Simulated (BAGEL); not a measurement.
# HF/6-31G(d) (density fitting with qzvpp-jkfit, spherical functions) run of BN2H3O (SMILES NBN=O)

Aim: the energy change on altering one bond length of BN2H3O at HF/6-31G* (density fitting with qzvpp-jkfit, spherical functions), from 2 runs. 

The calculation is run with BAGEL 1.2.2.

1 further run of the same task is left out (set aside as unsound or not needed).

## (1) The molecule

BN2H3O: 7 atoms, total charge 0, spin state singlet. SMILES: `NBN=O`. Geometry: relaxed at GFN2-xTB. This is one conformer, not always the lowest.

Bond lengths: N1–B2 1.411 Å, B2–N3 1.326 Å, N3–O4 1.205 Å, N1–H5 1.001 Å, N1–H6 1.002 Å, B2–H7 1.177 Å. Angles: N1–B2–N3 128.4°, B2–N3–O4 167.1°, N1–B2–H7 122.7°, N3–B2–H7 108.9°, B2–N1–H5 122.7°, B2–N1–H6 123.0°, H5–N1–H6 114.0°.

## (2) The energy at HF/6-31G(d) (density fitting with qzvpp-jkfit, spherical functions)

job.json

```json
{ "bagel" : [

{
  "title" : "molecule",
  "basis" : "6-31gs.json",
  "df_basis" : "qzvpp-jkfit",
  "angstrom" : true,
  "geometry" : [
    { "atom" : "N", "xyz" : [      -0.784880,       0.812420,      -0.165400 ] },
    { "atom" : "B", "xyz" : [       0.263760,      -0.125890,      -0.272270 ] },
    { "atom" : "N", "xyz" : [       0.680290,      -1.001610,       0.632390 ] },
    { "atom" : "O", "xyz" : [       1.269260,      -1.825240,       1.286200 ] },
    { "atom" : "H", "xyz" : [      -1.026970,       1.440160,      -0.906780 ] },
    { "atom" : "H", "xyz" : [      -1.286590,       0.975180,       0.686960 ] },
    { "atom" : "H", "xyz" : [       0.885130,      -0.275010,      -1.261110 ] }
  ]
},

{ "title" : "hf" },

{ "title" : "print", "file" : "orbitals.molden", "orbitals" : true }

]}
```

The basis set 6-31G* is read from a file made from the Basis Set Exchange's data (not shown).

Launch:

```
$ BAGEL_NUM_THREADS=1 BAGEL job.json > job.out
```

What it wrote:

```text
* using 1 threads per process

  ===============================================================
  ===============================================================

  *** Geometry ***

  { "atom" : "N", "xyz" : [     -1.483208,      1.535251,     -0.312561 ] },
  { "atom" : "B", "xyz" : [      0.498434,     -0.237898,     -0.514516 ] },
  { "atom" : "N", "xyz" : [      1.285562,     -1.892769,      1.195044 ] },
  { "atom" : "O", "xyz" : [      2.398554,     -3.449204,      2.430566 ] },
  { "atom" : "H", "xyz" : [     -1.940692,      2.721508,     -1.713566 ] },
  { "atom" : "H", "xyz" : [     -2.431303,      1.842823,      1.298166 ] },
  { "atom" : "H", "xyz" : [      1.672653,     -0.519694,     -2.383153 ] },

  Number of auxiliary basis functions:      360

  Since a DF basis is specified, we compute 2- and 3-index integrals:
    o Being stored without compression. Storage requirement is 0.011 GB

  Number of basis functions:       62
  Number of electrons      :       30

    * METHOD: MOLECULE                             0.09

  *** RHF ***

  === Nuclear Repulsion ===
   100.8775602462

      * DIIS with orbital gradients will be used.

  === RHF iteration (6-31gs.json) ===
      0       -209.93756770          0.02341300           0.02
      1       -210.06729860          0.01288700           0.02
      2       -210.10648883          0.00314780           0.02
      3       -210.10939328          0.00165317           0.02
      4       -210.11014832          0.00035086           0.02
      5       -210.11024371          0.00017475           0.02
      6       -210.11026670          0.00008062           0.02
      7       -210.11027226          0.00003259           0.02
      8       -210.11027332          0.00001915           0.02
      9       -210.11027385          0.00001622           0.02
     10       -210.11027445          0.00001339           0.02
     11       -210.11027490          0.00001172           0.02
     12       -210.11027594          0.00000860           0.02
     13       -210.11027647          0.00000511           0.02
     14       -210.11027674          0.00000181           0.02
     15       -210.11027675          0.00000075           0.02
     16       -210.11027675          0.00000046           0.02
     17       -210.11027675          0.00000017           0.02
     18       -210.11027675          0.00000006           0.02
     19       -210.11027675          0.00000003           0.02
     20       -210.11027675          0.00000002           0.02
     21       -210.11027675          0.00000002           0.02
     22       -210.11027675          0.00000001           0.02
     23       -210.11027675          0.00000001           0.02
    * SCF iteration converged.

    * Permanent dipole moment:
           (    0.628198,    -0.841708,     0.242270) a.u.

    * METHOD: HF                                   0.48

    * METHOD: PRINT                                0.01

  ===============================================================
```

It took 0.72 s on 1 thread of Arm Neoverse V2, shared host.

## (3) The distorted shape at the same level

input.json

```json
{ "bagel" : [

{
  "title" : "molecule",
  "basis" : "6-31gs.json",
  "df_basis" : "qzvpp-jkfit",
  "angstrom" : true,
  "geometry" : [
    { "atom" : "N", "xyz" : [   -0.961583,    1.059526,   -0.361557 ] },
    { "atom" : "B", "xyz" : [    0.087057,    0.121216,   -0.468427 ] },
    { "atom" : "N", "xyz" : [    0.503587,   -0.754504,    0.436233 ] },
    { "atom" : "O", "xyz" : [    1.269260,   -1.825240,    1.286200 ] },
    { "atom" : "H", "xyz" : [   -1.203673,    1.687266,   -1.102937 ] },
    { "atom" : "H", "xyz" : [   -1.463293,    1.222286,    0.490803 ] },
    { "atom" : "H", "xyz" : [    0.708427,   -0.027904,   -1.457267 ] }
  ]
},
{
  "title" : "hf"
},
{
  "title" : "print",
  "file" : "orbitals.molden",
  "orbitals" : true
}

]}
```

The basis set 6-31G* is read from a file made from the Basis Set Exchange's data (not shown).

Launch:

```
$ BAGEL_NUM_THREADS=1 BAGEL input.json > input.out
```

What it wrote:

```text
* using 1 threads per process

  ===============================================================
  ===============================================================

  *** Geometry ***

  { "atom" : "N", "xyz" : [     -1.817129,      2.002214,     -0.683244 ] },
  { "atom" : "B", "xyz" : [      0.164514,      0.229065,     -0.885199 ] },
  { "atom" : "N", "xyz" : [      0.951642,     -1.425806,      0.824361 ] },
  { "atom" : "O", "xyz" : [      2.398554,     -3.449204,      2.430566 ] },
  { "atom" : "H", "xyz" : [     -2.274612,      3.188471,     -2.084249 ] },
  { "atom" : "H", "xyz" : [     -2.765223,      2.309786,      0.927483 ] },
  { "atom" : "H", "xyz" : [      1.338733,     -0.052731,     -2.753836 ] },

  Number of auxiliary basis functions:      360

  Since a DF basis is specified, we compute 2- and 3-index integrals:
    o Being stored without compression. Storage requirement is 0.011 GB

  Number of basis functions:       62
  Number of electrons      :       30

    * METHOD: MOLECULE                             0.09

  *** RHF ***

  === Nuclear Repulsion ===
    93.1344918857

      * DIIS with orbital gradients will be used.

  === RHF iteration (6-31gs.json) ===
      0       -209.75236427          0.02625862           0.02
      1       -209.83448745          0.02299179           0.02
      2       -209.96100788          0.00788816           0.02
      3       -209.97758472          0.00240426           0.02
      4       -209.98169240          0.00126300           0.02
      5       -209.98351459          0.00078136           0.02
      6       -209.98460082          0.00047214           0.02
      7       -209.98505698          0.00016337           0.02
      8       -209.98508583          0.00009675           0.02
      9       -209.98509535          0.00003966           0.02
     10       -209.98509609          0.00001800           0.02
     11       -209.98509635          0.00001101           0.02
     12       -209.98509652          0.00000868           0.02
     13       -209.98509667          0.00000696           0.02
     14       -209.98509685          0.00000435           0.02
     15       -209.98509692          0.00000347           0.02
     16       -209.98509696          0.00000289           0.02
     17       -209.98509697          0.00000240           0.02
     18       -209.98509700          0.00000188           0.02
     19       -209.98509703          0.00000092           0.02
     20       -209.98509703          0.00000043           0.02
     21       -209.98509703          0.00000028           0.02
     22       -209.98509703          0.00000018           0.02
     23       -209.98509703          0.00000012           0.02
     24       -209.98509703          0.00000007           0.02
     25       -209.98509703          0.00000006           0.02
     26       -209.98509703          0.00000004           0.02
     27       -209.98509703          0.00000003           0.02
     28       -209.98509703          0.00000003           0.02
     29       -209.98509703          0.00000002           0.02
     30       -209.98509703          0.00000002           0.02
     31       -209.98509703          0.00000001           0.02
     32       -209.98509703          0.00000001           0.02
    * SCF iteration converged.

    * Permanent dipole moment:
           (    0.927825,    -1.336696,     0.703034) a.u.

    * METHOD: HF                                   0.63

    * METHOD: PRINT                                0.01

  ===============================================================
```

Run time: 0.88 s. Hardware: 1 thread of Arm Neoverse V2, shared host.

## (4) Results

At HF/6-31G* (density fitting with qzvpp-jkfit, spherical functions):

| quantity | value |
| --- | --- |
| first shape: total energy | -210.11028 Eh |
| first shape: dipole moment | 2.74 D |
| first shape: HOMO energy | -9.64 eV |
| first shape: LUMO energy | 2.05 eV |
| first shape: HOMO–LUMO gap | 11.70 eV |
| distorted shape: total energy | -209.98510 Eh |
| distorted shape: dipole moment | 4.51 D |
| distorted shape: HOMO energy | -11.20 eV |
| distorted shape: LUMO energy | 0.03 eV |
| distorted shape: HOMO–LUMO gap | 11.23 eV |
| energy change with the N3–O4 bond stretched from 1.205 to 1.567 Å | 3.406 eV |

**Reading.** With the N3–O4 bond stretched from 1.205 to 1.567 Å the energy rises by 3.41 eV (329 kJ/mol). The first shape isn't relaxed at this level, so the change isn't measured from a minimum.
